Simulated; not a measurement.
# NiSn3: magnetic states

This session on NiSn3 sets out to relax the cell, then find which magnetic order is lowest.

Program: an electronic-structure code. Level of theory: DFT PBE, scalar-relativistic, plane waves, PAW for the base; runs at other levels say so in their headings and inputs. These are calculated values, not measurements.

## 1. The system as given

The structure is cubic, space group Fm-3m (No. 225). The conventional cell has a = 6.752 Å, b = 6.752 Å, c = 6.752 Å, α = 90.00°, β = 90.00°, γ = 90.00°. Around Sn (site symmetry -43m) lie 4 Sn at 2.92 Å and 4 Ni at 2.92 Å. Sn (site symmetry m-3m) is surrounded by 8 Sn at 2.92 Å. Ni (site symmetry m-3m) has 8 Sn at 2.92 Å as nearest neighbours.

As a file:

```xyz
4
Lattice="0.0000 3.3758 3.3758 3.3758 0.0000 3.3758 3.3758 3.3758 0.0000" Properties=species:S:1:pos:R:3 pbc="T T T"
Sn    1.6879    1.6879    1.6879
Sn    5.0637    5.0637    5.0637
Sn    3.3758    3.3758    3.3758
Ni    0.0000    0.0000    0.0000
```

The structure is invented: a known structure type filled with these elements, not a reported compound.

## 2. A first look at the start

Input file input.yaml:

```yaml
crystal:
  lattice:
    - [0.0, 3.3758226962, 3.3758226962]
    - [3.3758226962, 0.0, 3.3758226962]
    - [3.3758226962, 3.3758226962, 0.0]
  atoms:
    - { symbol: Sn, position: [0.25, 0.25, 0.25] }
    - { symbol: Sn, position: [0.75, 0.75, 0.75] }
    - { symbol: Sn, position: [0.5, 0.5, 0.5] }
    - { symbol: Ni, position: [0.0, 0.0, 0.0], spin: 1.0 }
basis:
  ecutwfc: 420
kpoints:
  mp_grid: { grid: [6, 6, 6] }
hamiltonian:
  xc: pbe
scf:
  occupations: { method: gaussian, width: 0.1 }
  lower_state_search: "off"
output:
  forces: true
  stress: true
  eigenvalues: true
  populations: true
magnetization:
  spin_polarized: true
```

Command:

```console
dft run input.yaml --threads 1 --pin off --max-ram 2560MiB --backend cpu --events-out ev --progress --plain --runs-dir out
```

Output, shortened:

```text
Warning: RAYON_NUM_THREADS=1 ignored (pool sized by the plan → 1); use --threads N
[...]
Pseudopotentials: kind: paw
Pseudopotential: Sn, paw, valence charge 14, recommended cutoff 420 eV (normal), Sn.paw
Pseudopotential: Ni, paw, valence charge 18, recommended cutoff 420 eV (normal), Ni.paw
Functional definition: PBE
[...]
Crystal: 4 atoms, lattice volume = 76.943 Å³
Basis set: ecut = 420 eV, 1459 PW (Γ), exchange–correlation on 64×64×64 points (8 copies of the dense FFT grid, shifted against one another)
Bands: 37, of which v1, the nominal top of the filled ones, is band 30 counted from 1 (29 counted from 0)
Symmetry: 48 space group operations
Space group: Fm-3m (ITA 225), of the structure as read, at distance tolerance 4.3e-5 Å
Magnetic group: BNS 225.116 (UNI 1618), of the structure as read, at distance tolerance 4.3e-5 Å
k-points: 16 of 216
[...]
WARN: the starting moments were not kept: the SCF closed with an absolute magnetisation of 4.3e-6 μB, where they sum to 1 μB in size (1 site). That is at most 0.1 of that sum. Measured as dr2_m measures the in/out step, that magnetisation stands 2.1e-11 eV from none, at or under the [...]
Free energy (F): -23910.682561 eV
[...]
E sigma→0 (E₀):  -23910.678888 eV
Entropy (-TS):   -0.007346 eV (-1.837 meV/atom)
Fermi energy:    14.927646 eV
[...]
--- Forces (eV/Å), atoms counted from 1 ---
  atom   1  Sn     0.00000000     0.00000000    -0.00000000
  atom   2  Sn     0.00000000    -0.00000000     0.00000000
  atom   3  Sn     0.00000000    -0.00000000    -0.00000000
  atom   4  Ni    -0.00000000     0.00000000    -0.00000000
[...]
--- Stress (GPa, compression-positive) ---
       15.826195      -0.000000       0.000000
        0.000000      15.826195      -0.000000
       -0.000000      -0.000000      15.826195
  P = ⅓ Tr σ = 15.8262 GPa (158.262 kbar)
--- Band table (eV; the first three rows and the last of 32) ---
[...]
--- Löwdin populations: 4 sites ---
  site symbol       q [e]    m [muB]
     0     Sn     14.0410     0.0000
     1     Sn     14.0410     0.0000
     2     Sn     13.9752    -0.0000
     3     Ni     17.6198    -0.0000
  spilling = 0.005386 (of n_electrons = 60.000000)
```


Per atom:

```
atom  Löwdin electrons
 Sn1             14.04
 Sn2             14.04
 Sn3             13.98
 Ni4             17.62
```

The Löwdin counts miss 0.32 of the 60 electrons, which the atomic orbitals do not span, so they are no charges.

The probe gives pressure 15.8 GPa, largest force 0.00 eV/Å, gap on this mesh none (metal). With stress or forces this large, a rough relaxation on a coarse mesh goes ahead of the careful one.

## 3. A loose first relaxation

Changes to input.yaml since step 2:

```diff
@@ -9,3 +9,3 @@
     - { symbol: Sn, position: [0.5, 0.5, 0.5] }
-    - { symbol: Ni, position: [0.0, 0.0, 0.0], spin: 1.0 }
+    - { symbol: Ni, position: [0.0, 0.0, 0.0] }
 basis:
@@ -18,3 +18,2 @@
   occupations: { method: gaussian, width: 0.1 }
-  lower_state_search: "off"
 output:
@@ -23,4 +22,6 @@
   eigenvalues: true
-  populations: true
-magnetization:
-  spin_polarized: true
+relax:
+  adjacent_minimum: "off"
+  f_tol: 0.05
+  max_steps: 80
+  cell: { stress_tol: 0.5 }
```

Command:

```console
dft run input.yaml --threads 1 --pin off --max-ram 2560MiB --backend cpu --events-out ev --progress --plain --runs-dir out
```

Output:

```text
Warning: RAYON_NUM_THREADS=1 ignored (pool sized by the plan → 1); use --threads N
Engine: dft, x86_64-unknown-linux-gnu
[... 4 set-up lines as earlier in the session ...]
  parameter kappa = 0.804
  parameter beta = 0.06672455060314922
  exchange = pbe_x(kappa = kappa, mu = beta*pi^2/3)
  correlation = pbe_c(beta = beta)
Crystal: 4 atoms, lattice volume = 76.943 Å³
Basis set: ecut = 420 eV, 1459 PW (Γ), exchange–correlation on 64×64×64 points (8 copies of the dense FFT grid, shifted against one another)
Bands: 36, of which v1, the nominal top of the filled ones, is band 30 counted from 1 (29 counted from 0)
[... 2 set-up lines as earlier in the session ...]
k-points: 16 of 216
Non-local potential: Sn, projectors of the file, l = 0: 2, l = 1: 2, l = 2: 2, l = 3: 2
Non-local potential: Ni, projectors of the file, l = 0: 3, l = 1: 2, l = 2: 3, l = 3: 1
PAW form: soft (Blöchl's): semilocal exchange-correlation on the pseudo side does not see the compensation charge
PAW one-centre angular grid: Sn, 590 points (default); XC on 64 Gauss nodes
PAW one-centre angular grid: Ni, 590 points (default); XC on 64 Gauss nodes
Initial density: superposition of atomic densities (neutral atoms: chi_scale 0, normalization atom), corrected by the library's trained network
Initial wavefunctions: pseudopotential atomic-orbital guess
Functional: x = pbe(κ = 0.804, μ = 0.2195149727645171), c = pbe(β = 0.06672455060314922)
SCF iter   1: F=—  HF=-23910.684213 eV  |F-HF|=—  |Δ(HF+E_count)|=         —  Δρ=6.40e-3  dr2=2.89e-2  ethr=1.77e-3  ⟨swp⟩=6.5  Hψ=2374  notcnv=0
preconditioner: auto → none  [insulator: Δε(μ)=0.180 eV  Ē_g=17.217 eV  σ=0.100 eV  W_gap=0.50  n_scr=14 (ndim 8)  ℏωp=30.5 eV  f_vac=0.000  D(μ)=1.42/eV (n_scr^D=8)  ε∞_Penn≈4.1]
SCF iter   2: F=—  HF=-23910.682810 eV  |F-HF|=—  |Δ(HF+E_count)|=   1.40e-3  Δρ=2.38e-3  dr2=4.65e-3  ethr=4.82e-5  ⟨swp⟩=1.2  Hψ=743  notcnv=0
SCF iter   3: F=—  HF=-23910.682601 eV  |F-HF|=—  |Δ(HF+E_count)|=   2.09e-4  Δρ=5.64e-4  dr2=1.35e-4  ethr=7.75e-6  ⟨swp⟩=1.8  Hψ=654  notcnv=0
SCF iter   4: F=—  HF=-23910.682558 eV  |F-HF|=—  |Δ(HF+E_count)|=   4.30e-5  Δρ=9.12e-5  dr2=3.33e-6  ethr=2.24e-7  ⟨swp⟩=2.1  Hψ=1031  notcnv=0
SCF iter   5: F=—  HF=-23910.682562 eV  |F-HF|=—  |Δ(HF+E_count)|=   3.95e-6  Δρ=3.65e-5  dr2=7.26e-7  ethr=5.55e-9  ⟨swp⟩=2.0  Hψ=908  notcnv=0
SCF iter   6: F=-23910.682561 eV  HF=-23910.682561 eV  |F-HF|=1.85e-8  |Δ(HF+E_count)|=   1.04e-7  Δρ=4.87e-6  dr2=2.32e-8  ethr=1.67e-10  ⟨swp⟩=6.3  Hψ=2967  notcnv=0
SCF 1 converged in 6 iterations: F = -23910.682561 eV  dr2 = 2.32e-8
relax step   1: F+E_penalty+E_count = -23910.68256147 eV  Δ(F+E_penalty+E_count) = +0.000e0 eV  max|allowed force component| = 1.388e-17 eV/Å  Δτ_max = 0.0000 Å  P = +15.826 GPa  Ω = 76.943 Å³  (6 SCF iters, dr2 threshold 1.00e-7 eV, accepted)
Crystal: 4 atoms, lattice volume = 88.753 Å³
Basis set: ecut = 420 eV, 1807 PW (Γ), exchange–correlation on 64×64×64 points (8 copies of the dense FFT grid, shifted against one another)
Initial density: handed on by an earlier stage of this run
Initial wavefunctions: those handed on with the density
iter 1 solved again at ethr=1.63e-3 eV; its pass at ethr=3.10e-3 eV (dr2=9.75e-1 eV) is discarded
SCF iter   1: F=—  HF=-23911.315549 eV  |F-HF|=—  |Δ(HF+E_count)|=         —  Δρ=3.05e-2  dr2=9.81e-1  ethr=1.63e-3  ⟨swp⟩=1.0  Hψ=3530  notcnv=0
preconditioner: auto → Resta (q_TF=auto, 2.556 Å⁻¹)  ε∞=3.9  [insulator: Δε(μ)=0.158 eV  Ē_g=16.676 eV  σ=0.100 eV  W_gap=0.52  n_scr=26 (ndim 8)  ℏωp=28.4 eV  f_vac=0.000  D(μ)=1.79/eV (n_scr^D=14)  ε∞_Penn≈3.9]
SCF iter   2: F=—  HF=-23911.266961 eV  |F-HF|=—  |Δ(HF+E_count)|=   4.86e-2  Δρ=1.43e-2  dr2=2.49e-1  ethr=1.63e-3  ⟨swp⟩=1.1  Hψ=579  notcnv=0
SCF iter   3: F=—  HF=-23911.246843 eV  |F-HF|=—  |Δ(HF+E_count)|=   2.01e-2  Δρ=3.08e-3  dr2=7.87e-3  ethr=4.15e-4  ⟨swp⟩=1.1  Hψ=585  notcnv=0
SCF iter   4: F=—  HF=-23911.246387 eV  |F-HF|=—  |Δ(HF+E_count)|=   4.56e-4  Δρ=3.49e-4  dr2=5.86e-5  ethr=1.31e-5  ⟨swp⟩=2.0  Hψ=1001  notcnv=0
SCF iter   5: F=—  HF=-23911.246409 eV  |F-HF|=—  |Δ(HF+E_count)|=   2.27e-5  Δρ=7.30e-5  dr2=4.69e-6  ethr=9.76e-8  ⟨swp⟩=2.1  Hψ=990  notcnv=0
SCF iter   6: F=-23911.246411 eV  HF=-23911.246411 eV  |F-HF|=1.04e-7  |Δ(HF+E_count)|=   1.62e-6  Δρ=1.33e-5  dr2=1.94e-7  ethr=6.67e-10  ⟨swp⟩=8.3  Hψ=2910  notcnv=0
SCF 2 converged in 6 iterations: F = -23911.246411 eV  dr2 = 1.94e-7
relax step   2: F+E_penalty+E_count = -23911.24641092 eV  Δ(F+E_penalty+E_count) = -5.638e-1 eV  max|allowed force component| = 5.551e-17 eV/Å  Δτ_max = 0.0000 Å  P = +1.406 GPa  Ω = 88.753 Å³  energy of the carried Pulay correction = -4.550e-3 eV  (6 SCF iters, dr2 threshold 4.00e-7 eV, accepted)
Crystal: 4 atoms, lattice volume = 90.101 Å³
iter 1 solved again at ethr=1.53e-5 eV; its pass at ethr=3.10e-3 eV (dr2=9.15e-3 eV) is discarded
SCF iter   1: F=—  HF=-23911.253967 eV  |F-HF|=—  |Δ(HF+E_count)|=         —  Δρ=3.04e-3  dr2=9.79e-3  ethr=1.53e-5  ⟨swp⟩=1.7  Hψ=2661  notcnv=0
preconditioner: auto → Resta (q_TF=auto, 2.550 Å⁻¹)  ε∞=3.9  [insulator: Δε(μ)=0.195 eV  Ē_g=16.565 eV  σ=0.100 eV  W_gap=0.52  n_scr=26 (ndim 8)  ℏωp=28.2 eV  f_vac=0.000  D(μ)=1.47/eV (n_scr^D=8)  ε∞_Penn≈3.9]
SCF iter   2: F=—  HF=-23911.253433 eV  |F-HF|=—  |Δ(HF+E_count)|=   5.34e-4  Δρ=1.27e-3  dr2=2.15e-3  ethr=1.53e-5  ⟨swp⟩=1.0  Hψ=576  notcnv=0
SCF iter   3: F=—  HF=-23911.253249 eV  |F-HF|=—  |Δ(HF+E_count)|=   1.84e-4  Δρ=2.44e-4  dr2=5.03e-5  ethr=3.58e-6  ⟨swp⟩=1.1  Hψ=578  notcnv=0
SCF iter   4: F=—  HF=-23911.253239 eV  |F-HF|=—  |Δ(HF+E_count)|=   9.89e-6  Δρ=7.28e-5  dr2=3.31e-6  ethr=8.38e-8  ⟨swp⟩=2.0  Hψ=964  notcnv=0
iter 5 did not close the SCF: its close was put off for the readings that it lacked (scf_convergence_deferred on its scf_iter line)
SCF iter   5: F=-23911.253239 eV  HF=-23911.253239 eV  |F-HF|=7.96e-9  |Δ(HF+E_count)|=   1.91e-8  Δρ=5.95e-6  dr2=2.92e-8  ethr=5.52e-9  ⟨swp⟩=1.9  Hψ=737  notcnv=0
SCF iter   6: F=-23911.253239 eV  HF=-23911.253239 eV  |F-HF|=2.28e-9  |Δ(HF+E_count)|=   3.64e-9  Δρ=1.61e-6  dr2=1.94e-9  ethr=4.86e-11  ⟨swp⟩=2.4  Hψ=2092  notcnv=0
SCF 3 converged in 6 iterations: F = -23911.253239 eV  dr2 = 1.94e-9
relax step   3: F+E_penalty+E_count = -23911.25323939 eV  Δ(F+E_penalty+E_count) = -6.828e-3 eV  max|allowed force component| = 5.089e-17 eV/Å  Δτ_max = 0.0000 Å  P = +0.346 GPa  Ω = 90.101 Å³  energy of the carried Pulay correction = -5.029e-3 eV  (6 SCF iters, dr2 threshold 4.00e-7 eV, accepted)
Basis set: ecut = 420 eV, 1807 PW (Γ), exchange–correlation on 72×72×72 points (8 copies of the dense FFT grid, shifted against one another)
Initial wavefunctions: pseudopotential atomic-orbital guess (no wavefunctions were taken with the density)
iter 1 solved again at ethr=1.36e-7 eV; its pass at ethr=3.10e-3 eV (dr2=8.15e-5 eV) is discarded
SCF iter   1: F=—  HF=-23911.254321 eV  |F-HF|=—  |Δ(HF+E_count)|=         —  Δρ=9.59e-4  dr2=2.20e-5  ethr=1.36e-7  ⟨swp⟩=3.0  Hψ=3846  notcnv=0
preconditioner: auto → Resta (q_TF=auto, 2.550 Å⁻¹)  ε∞=3.9  [insulator: Δε(μ)=0.199 eV  Ē_g=16.559 eV  σ=0.100 eV  W_gap=0.52  n_scr=26 (ndim 8)  ℏωp=28.2 eV  f_vac=0.000  D(μ)=1.45/eV (n_scr^D=8)  ε∞_Penn≈3.9]
SCF iter   2: F=—  HF=-23911.256924 eV  |F-HF|=—  |Δ(HF+E_count)|=   2.60e-3  Δρ=5.04e-4  dr2=1.50e-5  ethr=3.66e-8  ⟨swp⟩=3.0  Hψ=1064  notcnv=0
SCF iter   3: F=—  HF=-23911.257808 eV  |F-HF|=—  |Δ(HF+E_count)|=   8.83e-4  Δρ=5.61e-5  dr2=2.77e-7  ethr=2.50e-8  ⟨swp⟩=1.0  Hψ=576  notcnv=0
SCF iter   4: F=—  HF=-23911.257811 eV  |F-HF|=—  |Δ(HF+E_count)|=   3.44e-6  Δρ=8.49e-6  dr2=3.97e-8  ethr=4.62e-10  ⟨swp⟩=2.0  Hψ=1040  notcnv=0
SCF iter   5: F=—  HF=-23911.257811 eV  |F-HF|=—  |Δ(HF+E_count)|=   8.15e-8  Δρ=4.22e-6  dr2=1.00e-8  ethr=6.61e-11  ⟨swp⟩=1.4  Hψ=587  notcnv=0
SCF iter   6: F=-23911.257811 eV  HF=-23911.257811 eV  |F-HF|=3.64e-11  |Δ(HF+E_count)|=   1.52e-8  Δρ=3.18e-7  dr2=4.40e-11  ethr=6.67e-12  ⟨swp⟩=4.1  Hψ=2070  notcnv=0
SCF 4 converged in 6 iterations: F = -23911.257811 eV  dr2 = 4.40e-11
relax step   4: F+E_penalty+E_count = -23911.25781105 eV  Δ(F+E_penalty+E_count) = -4.572e-3 eV  max|allowed force component| = 6.361e-17 eV/Å  Δτ_max = 0.0000 Å  P = +0.369 GPa  Ω = 90.101 Å³  stress off target by 3.69e-1 GPa  SCF on the basis re-selected at this cell (its energy is not comparable with the rows above)  (6 SCF iters)
basis re-selected at this cell: Δ(F+E_penalty+E_count) = -4.572e-3 eV, ΔP = +0.023 GPa vs the last step (what re-selecting the basis moved, of the pressure what is left beyond the Pulay correction that the steps carried, after the strain that the cell walked since its last selection, with what the two solves' SCF thresholds leave and, on support functions, any second-order correction that the steps lacked; it is no measure of the basis error at this ecutwfc). The dense FFT grid was sized anew with the basis: this SCF ran on 36×36×36 points, the steps before it on 32×32×32, so part of this shift can come from that change (see relax.cell in the input reference). This SCF's stress stands 3.69e-1 GPa from its target on what of the cell is left free (relax.cell.stress_tol is 5.00e-1 GPa) and its largest allowed force component is 6.36e-17 eV/Å (relax.f_tol is 5.00e-2 eV/Å): within both
SCF converged after 6 iterations
Free energy (F): -23911.257811 eV
Harris-Foulkes:  -23911.257811 eV  (|F-HF|=3.64e-11)
Internal energy: -23911.250566 eV  (E = F + TS)
E sigma→0 (E₀):  -23911.254188 eV
Entropy (-TS):   -0.007245 eV (-1.811 meV/atom)
Fermi energy:    12.078907 eV
--- Per-component energies (eV) ---
  E_band       = -572.808620
  E_kinetic    = 842.791120
  E_local      = -6743.141461  (includes V_loc(G=0)·N_el)
  E_nonlocal   = 548.987125
  E_hartree    = 3389.303353
  E_xc         = -1231.767774
  E_vxc        = -396.070827  (∫ρ·V_xc dr)
  E_paw        = -14045.290940  (= ΣΔE_a)
  E_vpaw       = -1603.982391  (= ΣTr[D̂ρ^β])
  E_aug_tail   = 0.000467  (compensation charges beyond the density's cutoff)
  E_ewald      = -6672.132455
  E_smearing   = -0.007245  (= −TS)
  E_closure    = -0.000000  (closes the sum)
  Σ components = -23911.257811   (vs F -23911.257811, Δ=0.00e0)
--- Forces (eV/Å), atoms counted from 1 ---
  atom   1  Sn     0.00000000     0.00000000    -0.00000000
  atom   2  Sn    -0.00000000    -0.00000000     0.00000000
  atom   3  Sn     0.00000000    -0.00000000     0.00000000
  atom   4  Ni     0.00000000     0.00000000    -0.00000000
  max |Σ_I F_I| component: 1.39e-17 eV/Å
--- Stress (GPa, compression-positive) ---
        0.369312      -0.000000      -0.000000
       -0.000000       0.369312       0.000000
       -0.000000      -0.000000       0.369312
  P = ⅓ Tr σ = 0.3693 GPa (3.693 kbar)
--- Band table (eV; the first three rows and the last of 16) ---
  k-point 0: bands = ["-90.2802", "-50.7070", "-50.7070", "-50.7070", "-9.6046", "-9.6046", "-9.6046", "-9.5786", "-9.5786", "-9.3979", "-9.3979", "-9.3979", "-9.3555", "-9.3555", "-9.2836", "-9.2836", "-9.2787", "-9.2787", "-9.2787", "0.7431", "7.7129", "9.3070", "9.7055", "9.7055", "9.7055", "10.9759", "10.9759", "11.1422", "11.1422", "11.1422", "12.5458", "12.5458", "12.5458", "13.7820", "13.7820", "13.7820"]
  k-point 1: bands = ["-90.2802", "-50.7070", "-50.7070", "-50.7070", "-9.6114", "-9.6114", "-9.6062", "-9.5687", "-9.5687", "-9.3914", "-9.3914", "-9.3800", "-9.3550", "-9.3550", "-9.2967", "-9.2967", "-9.2960", "-9.2744", "-9.2744", "0.9938", "6.7677", "8.3004", "9.5519", "9.5519", "10.3599", "10.6570", "10.6570", "11.4287", "11.5590", "11.5590", "12.3972", "12.3972", "12.7013", "13.9306", "13.9306", "14.3804"]
  k-point 2: bands = ["-90.2802", "-50.7070", "-50.7070", "-50.7070", "-9.6244", "-9.6244", "-9.6025", "-9.5468", "-9.5468", "-9.3764", "-9.3764", "-9.3555", "-9.3555", "-9.3535", "-9.3281", "-9.3185", "-9.3185", "-9.2733", "-9.2733", "1.7302", "4.8934", "7.7202", "9.2705", "9.2705", "10.5202", "10.6829", "10.6829", "11.4925", "11.5994", "11.5994", "11.8820", "11.8820", "13.4377", "15.2001", "15.2001", "17.2437"]
  k-point 15: bands = ["-90.2802", "-50.7070", "-50.7070", "-50.7070", "-9.6376", "-9.6277", "-9.5984", "-9.5406", "-9.5172", "-9.4019", "-9.3789", "-9.3768", "-9.3598", "-9.3441", "-9.3290", "-9.3221", "-9.3015", "-9.2792", "-9.2538", "3.8922", "3.8924", "4.8275", "7.0528", "9.3297", "10.7165", "10.7612", "10.9250", "11.1603", "11.3656", "11.6184", "13.0421", "14.1152", "16.0563", "16.8135", "17.0338", "17.1993"]
--- Relaxed structure (3 steps of the walk, 3 accepted, 1 SCFs on fresh bases) ---
  F+E_penalty+E_count = -23911.25781105 eV   max|allowed force component| = 6.361e-17 eV/Å   (the final SCF, on the basis selected at the relaxed cell)
  cell:  # Å, volume = 90.1009 Å³
    - [-3.216453595765343e-34, 3.558221683695915, 3.558221683695915]
    - [3.558221683695915, -4.585834829606032e-34, 3.558221683695915]
    - [3.558221683695915, 3.558221683695915, 7.993364876604957e-34]
  atoms:
    - { symbol: Sn, position: [0.25, 0.25, 0.25] }
    - { symbol: Sn, position: [0.75, 0.75, 0.75] }
    - { symbol: Sn, position: [0.5, 0.5, 0.5] }
    - { symbol: Ni, position: [-2.867391157262894e-35, 2.6222514987404186e-35, 3.0085321727758346e-35] }
```


Relaxation path:

```csv
step,E - E(step 1) (eV/cell),largest force component (eV/Å),pressure (GPa),volume (Å³)
1,0.0000,0.0000,15.83,76.94
2,-0.5638,0.0000,1.41,88.75
3,-0.5707,0.0000,0.35,90.10
4,-0.5752,0.0000,0.37,90.10
```

Step 1 is the start. Step 4 repeats the geometry before it on a plane-wave basis chosen anew for that cell, so its energy need not be comparable with the rows above.

Lengths and angles in the start's conventional setting:

|  | before | after | change |
| --- | --- | --- | --- |
| a (Å) | 6.752 | 7.116 | +5.4 % |
| b (Å) | 6.752 | 7.116 | +5.4 % |
| c (Å) | 6.752 | 7.116 | +5.4 % |
| volume (Å³/atom) | 19.24 | 22.53 | +17.1 % |
| shortest distance (Å) | 2.924 | 3.082 | +5.4 % |
| space group (0.01 Å) | Fm-3m | Fm-3m | same |

Forces and stress were held to the start's 48 operations: a distortion of lower symmetry was not tested.

(Continued in part 2 of 3.)

Run times: 7 of the runs behind this (inputs of 4 to 8 atoms) took 33 s to 4 min of wall time each (median 1.7 min), on one thread of Intel Xeon at 2.5 GHz (Skylake/Cascade Lake). Of these: PBE cell relaxation (2 runs, 4 atoms), 36 s to 1.7 min each; PBE single point (3 runs, 4 to 8 atoms), 33 s to 3.3 min each. This isn't a like-for-like benchmark. The hosts were shared with other jobs. The program was a development build.
